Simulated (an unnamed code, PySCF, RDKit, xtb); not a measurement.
**SnSiCF−: a search for the lowest isomer**

Task: start from the formula SnSiCF− (charge -1), draw up candidate structures, narrow them down in stages, and characterise the one that lies lowest at 298.15 K.

The funnel: GFN2-xTB relaxations, single points with a density functional, relaxations at r2SCAN-D4/def2-SVPD, harmonic vibrations, and a last energy at a higher level. All values are calculated.

6 further runs of the same task are left out: 6 set aside as unsound or not needed.

### 1 Drawing up candidates

All bonding patterns within simple valence rules are listed by program: one Lewis structure each, at most two rings and one unusual centre or charged pair. O–O, O–halogen and N–halogen bonds and N–N–N chains are not drawn. That gives 13 candidates.

| label | SMILES | spin |
| --- | --- | --- |
| c086 | [C-]#[Sn][Si]F | triplet |
| c187 | F[C-]=[Si]=[Sn] | triplet |
| c216 | F[C-]=[Sn]=[Si] | singlet |
| c283 | F[Si-]=[C]=[Sn] | triplet |
| c356 | [C-]#[Si][Sn][F] | singlet |
| c359 | F[C-]=[Sn]=[Si] | triplet |
| c361 | [C-]#[Si][Sn][F] | triplet |
| c511 | [F][Sn][C]#[Si-] | singlet |
| c573 | [C-]#[Sn][Si]F | singlet |
| c700 | F[C-]=[Si]=[Sn] | singlet |
| c761 | F[Si-]=[C]=[Sn] | singlet |
| c936 | F[C]1=[Si]=[Sn-]1 | singlet |
| c938 | [F][Sn][C]#[Si-] | triplet |

Candidates are built by distance geometry, with a force field where one applies, in up to four conformers (letters a to d). 6 starts with atoms placed at random are added, to find patterns that the rules miss.

Q: Predict the outcome of this search (final energies at CCSD(T)/def2-SVPD + MP2/def2-TZVPPD - MP2/def2-SVPD).

| quantity | value |
| --- | --- |
| lowest structure found | F[Si-]=[C]=[Sn], singlet, Cs |
| next finalist | [F][Sn][C]#[Si-], singlet, 7.1 kcal/mol higher in G |
| share at equilibrium, among the finalists | 100.0 % |
| harmonic wavenumbers, lowest and highest (r2SCAN-D4/def2-SVPD) | 49 and 1112 cm⁻¹ |
| rotational constants, same geometry | 0.794, 0.02964, 0.02857 cm⁻¹ |
| HOMO energy (PBE0/def2-TZVPD) | -1.04 eV |
| LUMO energy (PBE0/def2-TZVPD) | 1.92 eV |
| HOMO–LUMO gap (to an unbound level, set by the basis) (PBE0/def2-TZVPD) | 2.96 eV |
| lowest excitation (TD-CAM-B3LYP/def2-SVPD) | 1.67 eV (f = 0.001) |
| strongest of the states computed, same level | 4.16 eV (f = 0.338) |
| lowest triplet excitation, same level, Tamm-Dancoff | 1.37 eV |
| vertical detachment energy | 2.57 eV |
| vertical triplet less singlet | +1.30 eV |

The search ends on `F[Si-]=[C]=[Sn]`. Among the finalists first place is clear (7.1 kcal/mol); structures outside the list aren't covered. r2SCAN-D4/def2-SVPD, r2SCAN-D4/def2-SVPD, relaxed, HF/def2-SVPD and MP2/def2-SVPD already put its bonding pattern lowest among the structures in one piece; GFN2-xTB favours the singlet [F][Sn][C]#[Si-]; HF/STO-3G favours the singlet [F][C]1[Si][Sn]1 ‡. A large T1 diagnostic among the finalists warns that one reference determinant may not suffice. It concerns: the winner. Spin-orbit coupling, which matters for elements this heavy, is left out. In an anion, excitations above the detachment energy lie in the continuum and hang on the basis, so they needn't be bound states. The search is not exhaustive (a finite list of starts, one conformer a finalist), so a lower isomer can't be ruled out.

‡ marks the bonded skeleton alone, with all bonds drawn single: no Lewis structure was assigned that passes a check against the bond lengths.

Hardware: 69 of the runs behind this (inputs of 4 atoms), each on one thread of AMD EPYC (Zen 3). One program was a development build of the unnamed code.
